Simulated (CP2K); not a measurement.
# CH5ClFNOSi (SMILES N[SiH](Cl)C(O)F): PM3

What is the energy difference between two shapes of CH5ClFNOSi at PM3? 

The calculation is run with CP2K 2026.2.

3 further runs of the same task are left out: 3 that didn't finish.

**1. The molecule**

The species is CH5ClFNOSi (11 atoms), meant as a singlet with charge 0. As SMILES, `N[SiH](Cl)C(O)F`. The shape comes from a force field and isn't a relaxed structure. This is one conformer, not always the lowest.

Bond lengths: N1–Si2 1.691 Å, Si2–Cl3 2.062 Å, Si2–C4 1.904 Å, C4–O5 1.428 Å, C4–F6 1.422 Å, N1–H7 0.985 Å, N1–H8 1.064 Å, Si2–H9 1.466 Å, C4–H10 1.027 Å, O5–H11 1.010 Å. Some angles: N1–Si2–Cl3 108.8°, N1–Si2–C4 115.8°, Cl3–Si2–C4 110.0°, Si2–C4–O5 115.4°, Si2–C4–F6 105.9°, O5–C4–F6 101.5°, N1–Si2–H9 105.3°, Cl3–Si2–H9 108.8°, C4–Si2–H9 107.9°, Si2–N1–H7 109.9°.

**2. Energy and gradient at PM3**

molecule.xyz

```xyz
11

N     -1.120000    -1.174400    -0.983600
Si     0.286700    -0.236000    -0.948800
Cl     0.202100     1.144700    -2.478500
C      0.657900     0.640100     0.700300
O      0.550600    -0.177900     1.866100
F     -0.406400     1.561300     0.900900
H     -1.168300    -1.734600    -0.175300
H     -1.905500    -0.462900    -0.893000
H      1.383100    -1.171800    -1.218200
H      1.536800     1.171200     0.712000
H      0.048500     0.383500     2.538800
```

qs.inp

```
&GLOBAL
   PROJECT_NAME qs
   RUN_TYPE ENERGY_FORCE
   PRINT_LEVEL MEDIUM
&END GLOBAL
&FORCE_EVAL
   METHOD QUICKSTEP
   &DFT
      &QS
         METHOD PM3
         EPS_DEFAULT 1.0E-10
         &SE
            &COULOMB
               CUTOFF [angstrom] 50
               RC_RANGE [angstrom] 0
            &END COULOMB
            &EXCHANGE
               CUTOFF [angstrom] 50
               RC_RANGE [angstrom] 0
            &END EXCHANGE
         &END SE
      &END QS
      &POISSON
         PERIODIC NONE
         POISSON_SOLVER ANALYTIC
      &END POISSON
      &SCF
         SCF_GUESS ATOMIC
         EPS_SCF 1.0E-06
         MAX_SCF 50
         &OT
            MINIMIZER DIIS
            PRECONDITIONER FULL_ALL
         &END OT
         &OUTER_SCF
            EPS_SCF 1.0E-06
            MAX_SCF 8
         &END OUTER_SCF
      &END SCF
      &PRINT
         &MOMENTS
            PERIODIC F
            REFERENCE COM
            MAX_MOMENT 1
         &END MOMENTS
         &MO_CUBES
            NLUMO 3
            NHOMO -1
            WRITE_CUBE F
         &END MO_CUBES
         &HIRSHFELD OFF
         &END HIRSHFELD
      &END PRINT
   &END DFT
   &SUBSYS
      &CELL
         ABC 19.4 19.3 21
         PERIODIC NONE
      &END CELL
      &TOPOLOGY
         COORD_FILE_NAME molecule.xyz
         COORD_FILE_FORMAT XYZ
         &CENTER_COORDINATES
         &END CENTER_COORDINATES
      &END TOPOLOGY
   &END SUBSYS
   &PRINT
      &FORCES ON
      &END FORCES
   &END PRINT
&END FORCE_EVAL
```

Run with:

```bash
$ OMP_NUM_THREADS=1 cp2k.psmp -i qs.inp > qs.out 2>&1
```

Standard output:

```text
CP2K| version string:                                       CP2K version 2026.2
 CP2K| Input file name                                                    qs.inp

 GLOBAL| Basis set file name                                           BASIS_SET
 GLOBAL| Potential file name                                           POTENTIAL
 GLOBAL| Coordinate file name                                       molecule.xyz
 GLOBAL| Method name                                                        CP2K
 GLOBAL| Project name                                                         qs
 GLOBAL| Run type                                                   ENERGY_FORCE
 GLOBAL| FFT library                                                       FFTW3
 GLOBAL| Diagonalization library                                       ScaLAPACK
 GLOBAL| Global print level                                               MEDIUM
 GLOBAL| Total number of message passing processes                             1
 GLOBAL| Number of threads for this process                                    1
 GLOBAL| CPU model name                                 Intel(R) Xeon(R) 6975P-C

 CELL| Volume [angstrom^3]:                                          7862.820000
 CELL| Vector a [angstrom]:      19.400     0.000     0.000   |a| =    19.400000
 CELL| Vector b [angstrom]:       0.000    19.300     0.000   |b| =    19.300000
 CELL| Vector c [angstrom]:       0.000     0.000    21.000   |c| =    21.000000
 CELL| Angle (b,c), alpha [degree]:                                    90.000000
 CELL| Angle (a,c), beta  [degree]:                                    90.000000
 CELL| Angle (a,b), gamma [degree]:                                    90.000000
 CELL| Numerically orthorhombic:                                             YES
 CELL| Periodicity                                                          NONE

 GENERATE|  Preliminary Number of Bonds generated:                             0
 GENERATE|  Achieved consistency in connectivity generation.

                                   2008 - 2015

 SEMIEMPIRICAL|                             Coulomb Integral cutoff/taper values
 SEMIEMPIRICAL| Cutoff [a.u.]                                             94.486
 SEMIEMPIRICAL| Taper  [a.u.]                                             94.486
 SEMIEMPIRICAL| Range  [a.u.]                                              0.000

 SEMIEMPIRICAL|                            Exchange Integral cutoff/taper values
 SEMIEMPIRICAL| Cutoff [a.u.]                                             94.486
 SEMIEMPIRICAL| Taper  [a.u.]                                             94.486
 SEMIEMPIRICAL| Range  [a.u.]                                              0.000

 ATOMIC KIND INFORMATION

  1. Atomic kind: N                                     Number of atoms:       1

     Orbital Basis Set                                           Nitrogen_STO-6G

       Number of orbital shell sets:                                           2
       Number of orbital shells:                                               2
       Number of primitive Cartesian functions:                               12
       Number of Cartesian basis functions:                                    4
       Number of spherical basis functions:                                    4
       Norm type:                                                              2

     AE Potential information for                                       Nitrogen
       Gaussian exponent of the core charge distribution:               3.555556
       Electronic configuration (s p d ...):                       2   3   0   0

  2. Atomic kind: Si                                    Number of atoms:       1

     Orbital Basis Set                                            Silicon_STO-6G

       Number of orbital shell sets:                                           2
       Number of orbital shells:                                               2
       Number of primitive Cartesian functions:                               12
       Number of Cartesian basis functions:                                    4
       Number of spherical basis functions:                                    4
       Norm type:                                                              2

     AE Potential information for                                        Silicon
       Gaussian exponent of the core charge distribution:               1.623245
       Electronic configuration (s p d ...):                       2   2   0   0

  3. Atomic kind: Cl                                    Number of atoms:       1

     Orbital Basis Set                                           Chlorine_STO-6G

       Number of orbital shell sets:                                           2
       Number of orbital shells:                                               2
       Number of primitive Cartesian functions:                               12
       Number of Cartesian basis functions:                                    4
       Number of spherical basis functions:                                    4
       Norm type:                                                              2

     AE Potential information for                                       Chlorine
       Gaussian exponent of the core charge distribution:               2.040608
       Electronic configuration (s p d ...):                       2   5   0   0

  4. Atomic kind: C                                     Number of atoms:       1

     Orbital Basis Set                                             Carbon_STO-6G

[... 134 lines left out ...]

  Step     Update method      Time    Convergence         Total energy    Change
  ------------------------------------------------------------------------------
     1 OT DIIS     0.15E+00    0.0     0.31979425       -47.5576891658 -4.76E+01
     2 OT DIIS     0.15E+00    0.0     0.20188817       -51.3459214616 -3.79E+00
     3 OT DIIS     0.15E+00    0.0     0.13801986       -52.4544732419 -1.11E+00
[... 46 lines of this table left out ...]
    50 OT DIIS     0.15E+00    0.0     0.00008741       -54.4913970884 -1.43E-06

  Leaving inner SCF loop after reaching    50 steps.

  Core-core repulsion energy [eV]:                           3083.12627811052926
  Core Hamiltonian energy [eV]:                             -2394.81709185437148
  Two-electron integral energy [eV]:                        -4342.19101861802665
  Electronic energy [eV]:                                   -4565.91260116338435

  Total energy [eV]:                                        -1482.78632305285555

  Atomic reference energy [eV]:                              1477.01948198986861
  Heat of formation [kcal/mol]:                              -132.98652470846832

  outer SCF iter =    1 RMS gradient =   0.87E-04 energy =        -54.4913970884

  ----------------------------------- OT ---------------------------------------
  Minimizer      : DIIS                : direct inversion
                                         in the iterative subspace
                                         using   7 DIIS vectors
                                         safer DIIS on
  Preconditioner : FULL_ALL            : diagonalization, state selective
  Precond_solver : DEFAULT
  stepsize       :    0.15000000                  energy_gap     :    0.08000000
  eps_taylor     :   0.10000E-15                  max_taylor     :             4
  ----------------------------------- OT ---------------------------------------

  Step     Update method      Time    Convergence         Total energy    Change
  ------------------------------------------------------------------------------
     1 OT DIIS     0.15E+00    0.0     0.00036961       -54.4913983667 -1.28E-06
     2 OT DIIS     0.15E+00    0.0     0.00022656       -54.4914074319 -9.07E-06
     3 OT DIIS     0.15E+00    0.0     0.00005920       -54.4914131547 -5.72E-06
     4 OT DIIS     0.15E+00    0.0     0.00001386       -54.4914136680 -5.13E-07
     5 OT DIIS     0.15E+00    0.0     0.00000372       -54.4914136941 -2.60E-08
     6 OT DIIS     0.15E+00    0.0     0.00000126       -54.4914136960 -1.94E-09
     7 OT DIIS     0.15E+00    0.0     0.00000053       -54.4914136962 -2.29E-10

  *** SCF run converged in     7 steps ***

  Core-core repulsion energy [eV]:                           3083.12627811052926
  Core Hamiltonian energy [eV]:                             -2394.85183090460168
  Two-electron integral energy [eV]:                        -4342.12244436080800
  Electronic energy [eV]:                                   -4565.91305308500523

  Total energy [eV]:                                        -1482.78677497447643

  Atomic reference energy [eV]:                              1477.01948198986861
  Heat of formation [kcal/mol]:                              -132.99694626944745

  outer SCF iter =    2 RMS gradient =   0.53E-06 energy =        -54.4914136962
  outer SCF loop converged in   2 iterations or   57 steps

 POPULATION ANALYSIS

  # Atom   Element   Kind        Atomic population                    Net charge
       1      N         1                 5.177285                     -0.177285
       2      Si        2                 3.232747                      0.767253
       3      Cl        3                 7.278968                     -0.278968
[... 7 lines of this table left out ...]
      11      H         7                 0.790677                      0.209323
 # Total charge                          38.000000                      0.000000

 SE_DIPOLE| Dipole type                                             non-periodic
 SE_DIPOLE| Moment [a.u.]           0.03621302       0.23903067      -0.82207214
 SE_DIPOLE| Moment [Debye]          0.09204430       0.60755530      -2.08949876
 SE_DIPOLE| Derivative [a.u.]       0.00000000       0.00000000       0.00000000

 *** WARNING in qs_scf_post_se.F:140 :: Printing of MO cube files not ***
 *** implemented for Semi-Empirical method.                           ***

 ENERGY| Total FORCE_EVAL ( QS ) energy [hartree]            -54.491413696267742

 FORCES| Atomic forces [hartree/bohr]
 FORCES|   Atom     x               y               z               |f|
 FORCES|      1 -7.73586324E-02  2.31177983E-02  8.84393976E-03   8.12219544E-02
 FORCES|      2  5.83687350E-02  7.46143210E-03 -1.24032855E-02   6.01367084E-02
 FORCES|      3 -3.16264073E-04  4.46747646E-03 -8.40133218E-04   4.55677437E-03
[... 8 lines of this table left out ...]
 FORCES| Sum     4.16333634E-16 -3.19189120E-16  8.74300632E-16
 FORCES| Total atomic force                                       1.01961610E-15

 MEMORY| Estimated peak process memory [MiB]                                 189

 -------------------------------------------------------------------------------
 ----                             MULTIGRID INFO                            ----
 -------------------------------------------------------------------------------
 total grid count     :          6162              cutoff [a.u.]            1.00

 -------------------------------------------------------------------------------
 -                                                                             -
 -                                T I M I N G                                  -
 -                                                                             -
 -------------------------------------------------------------------------------
 SUBROUTINE                       CALLS  ASD         SELF TIME        TOTAL TIME
                                MAXIMUM       AVERAGE  MAXIMUM  AVERAGE  MAXIMUM
 CP2K                                 1  1.0    0.003    0.003    0.386    0.386
 qs_forces                            1  2.0    0.000    0.000    0.378    0.378
 qs_energies                          1  3.0    0.000    0.000    0.376    0.376
 scf_env_do_scf                       1  4.0    0.000    0.000    0.373    0.373
 scf_env_do_scf_inner_loop           57  5.0    0.002    0.002    0.365    0.365
 qs_scf_new_mos                      57  6.0    0.000    0.000    0.329    0.329
 qs_scf_loop_do_ot                   57  7.0    0.000    0.000    0.329    0.329
 ot_scf_mini                         57  8.0    0.000    0.000    0.314    0.314
 dbcsr_multiply_generic            1240 11.3    0.017    0.017    0.280    0.280
 ot_mini                             57  9.0    0.000    0.000    0.206    0.206
 qs_ot_get_derivative                57 10.0    0.000    0.000    0.160    0.160
 make_m2s                          2480 12.3    0.009    0.009    0.138    0.138
 qs_ot_get_derivative_diag           49 11.0    0.001    0.001    0.110    0.110
 make_images                       2480 13.3    0.019    0.019    0.085    0.085
 qs_ot_get_p                         59  8.9    0.000    0.000    0.081    0.081
 -------------------------------------------------------------------------------

 -------------------------------------------------------------------------------
```

It took 1.2 s on 1 thread of Intel Xeon 6975P-C (Granite Rapids), shared host; peak memory 0.19 GiB.

(Part 1 of 2 ends here.)
